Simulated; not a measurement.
# InF (SMILES [F][In]): levels of theory compared

Aim: a comparison of 6 runs (BLYP/STO-3G, UB3LYP/STO-3G, UPBE0/STO-3G, wB97X/STO-3G, UMP2/STO-3G, UCCSD(T)/STO-3G) of InF. 

The results are computed with an electronic-structure code.

39 further runs of the same task are left out: 3 that didn't finish, 36 set aside as unsound or not needed.

**1. The system as given**

The species is InF (2 atoms), meant as a singlet with charge 0. As SMILES, `[F][In]`. The In2–F1 distance was set to 2.492 Å, away from the relaxed value.

Bond lengths: F1–In2 2.492 Å.

**2. The energy at BLYP/STO-3G (run 1)**

The input, molecule.yaml:

```yaml
crystal:
  periodic: [false, false, false]
  atoms:
    - {symbol: F, position_ang: [0.000000, 0.000000, -0.482520]}
    - {symbol: In, position_ang: [-0.000000, -0.000000, 2.009580]}
basis:
  gaussian: {orbitals: STO-3G}
hamiltonian: {xc: {name: BLYP}}
accuracy: high
```

Started as:

```bash
dft run molecule.yaml --threads 1 --pin off --max-ram 3480MiB --events-out events.jsonl --progress --plain --runs-dir runs
```

Log:

```text
Warning: RAYON_NUM_THREADS=1 ignored (pool sized by the plan → 1); use --threads N
Functional definition: BLYP
  name "BLYP"
  parameter beta = 0.0042
  parameter a = 0.04918
  parameter b = 0.132
  parameter c = 0.2533
  parameter d = 0.349
  exchange = b88_x(beta = beta)
  correlation = lyp_c(a = a, b = b, c = c, d = d)
557 factors; integrals over basis functions are off by at most 7.4e-9 eV
mean field evaluation 1: about -157359.1689 eV, gradient 2.0e1 eV
mean field evaluation 2: about -157087.4581 eV, gradient 1.3e2 eV
mean field evaluation 4: about -157357.7708 eV, gradient 2.3e1 eV
mean field evaluation 8: about -157362.6281 eV, gradient 6.1e-2 eV
mean field evaluation 16: about -157362.5971 eV, gradient 1.3e-8 eV
mean field -157362.59713429 eV, -5782.9687804860 hartree, gradient 1.3e-8 eV, S^2 0.000000; 0 other end points of the search recorded, 0 dependent functions left out
reference -157362.59716487 eV, -5782.9687816096 hartree; 29, 29 occupied and 3, 3 virtual orbitals, 557 factors
Total energy: -157362.59716487 eV, -5782.9687816096 hartree
```

Run time: 1.1 s. Hardware: 1 thread of Arm Neoverse V2, shared host; peak memory 0.09 GiB.

**3. A single-point energy at UB3LYP/STO-3G (run 2)**

The input, input.yaml:

```yaml
crystal:
  periodic: [false, false, false]
  atoms:
    - {symbol: F, position_ang: [0.000000, 0.000000, -0.482520]}
    - {symbol: In, position_ang: [-0.000000, -0.000000, 2.009580]}
basis:
  gaussian:
    orbitals: STO-3G
accuracy: high
hamiltonian:
  xc: {name: B3LYP}
magnetization:
  spin_polarized: true
  initial_magnetization: 0
```

Started as:

```bash
dft run input.yaml --threads 1 --pin off --max-ram 3480MiB --events-out events.jsonl --progress --plain --runs-dir runs
```

Log:

```text
Warning: RAYON_NUM_THREADS=1 ignored (pool sized by the plan → 1); use --threads N
Functional definition: B3LYP
  name "B3LYP"
  parameter a0 = 0.2
  parameter ax = 0.72
  parameter ac = 0.81
  exchange = (1 - a0 - ax)*slater_x + ax*b88_x + a0*exact_x
  correlation = (1 - ac)*vwn_rpa_c + ac*lyp_c
557 factors; integrals over basis functions are off by at most 7.4e-9 eV
mean field evaluation 1: about -157362.5012 eV, gradient 1.4e1 eV
mean field evaluation 2: about -157103.7765 eV, gradient 1.1e2 eV
mean field evaluation 4: about -157365.0914 eV, gradient 1.0e1 eV
mean field evaluation 8: about -157366.5243 eV, gradient 2.3e-1 eV
mean field evaluation 16: about -157366.5055 eV, gradient 2.4e-5 eV
mean field -157366.50549376 eV, -5783.1124100473 hartree, gradient 4.0e-8 eV, S^2 0.000000; 0 other end points of the search recorded, 0 dependent functions left out
reference -157366.50551604 eV, -5783.1124108660 hartree; 29, 29 occupied and 3, 3 virtual orbitals, 557 factors
Total energy: -157366.50551604 eV, -5783.1124108660 hartree
```

Run time: 1.8 s. Hardware: 1 thread of Arm Neoverse V2, shared host; peak memory 0.14 GiB.

Runs 3 to 5 aren't shown in full; the table further down has their settings and results.

**4. The energy at UCCSD(T)/STO-3G (run 6)**

The input, molecule.yaml:

```yaml
crystal:
  periodic: [false, false, false]
  atoms:
    - {symbol: F, position_ang: [0.000000, 0.000000, -0.482520]}
    - {symbol: In, position_ang: [-0.000000, -0.000000, 2.009580]}
basis:
  gaussian:
    orbitals: STO-3G
total_charge: 0
magnetization:
  spin_polarized: true
  initial_magnetization: 0
correlation:
  method: ccsd_t
  frozen_orbitals: {F: 1, In: 18}
accuracy: high
scf:
  omitted_lower_state_checks: [cluster_reference, increment]
```

Started as:

```bash
dft run molecule.yaml --threads 1 --pin off --max-ram 3480MiB --events-out events.jsonl --progress --plain --runs-dir runs
```

Log:

```text
Warning: RAYON_NUM_THREADS=1 ignored (pool sized by the plan → 1); use --threads N
[... 17 lines left out ...]
19 core orbitals not correlated: weight in the atoms' cores, before any rotation towards them, 1.000 or more for the frozen orbitals, at most 0.000 for the correlated occupied ones
[... 47 lines left out ...]
Total energy: -157305.54716058 eV, -5780.8722326219 hartree
Checks for a lower state left out: cluster_reference, increment
```

Wall time 2.6 s (1 thread of Arm Neoverse V2, shared host); peak memory 0.1 GiB.

**5. Overview of the runs**

```csv
run,level,frozen core orbitals,energy (Eh),wall time
1,BLYP/STO-3G,–,-5782.968782,1.1 s
2,UB3LYP/STO-3G,–,-5783.112411,1.8 s
3,UPBE0/STO-3G,–,-5782.771620,1.9 s
4,wB97X/STO-3G,–,-5783.253764,3.9 s
5,UMP2/STO-3G,19,-5780.822768,2.2 s
6,UCCSD(T)/STO-3G,19,-5780.872233,2.6 s
```

**6. Results**

| quantity | value |
| --- | --- |
| run 6: total energy | -5780.87223 Eh |
| run 6: correlation energy (19 core orbitals frozen) | -73.2 mEh |
| run 6: (T) correction | -1.49 mEh |
| run 6: ⟨S²⟩ of the reference determinant | 0.521 |
| run 6: T1 diagnostic | 0.071 |

**Reading.** Totals of different functionals can't be ranked against each other. In runs 1, 2, 3, 4, 5, 6 the basis is minimal, so the values are rough. In runs 1, 2, 3, 4, 5, 6 relativity is left out where basis or elements ask for it. Spin contamination of the reference: run 5 ⟨S²⟩ = 0.52, run 6 ⟨S²⟩ = 0.52. All runs together took 14 s, the longest 3.9 s.
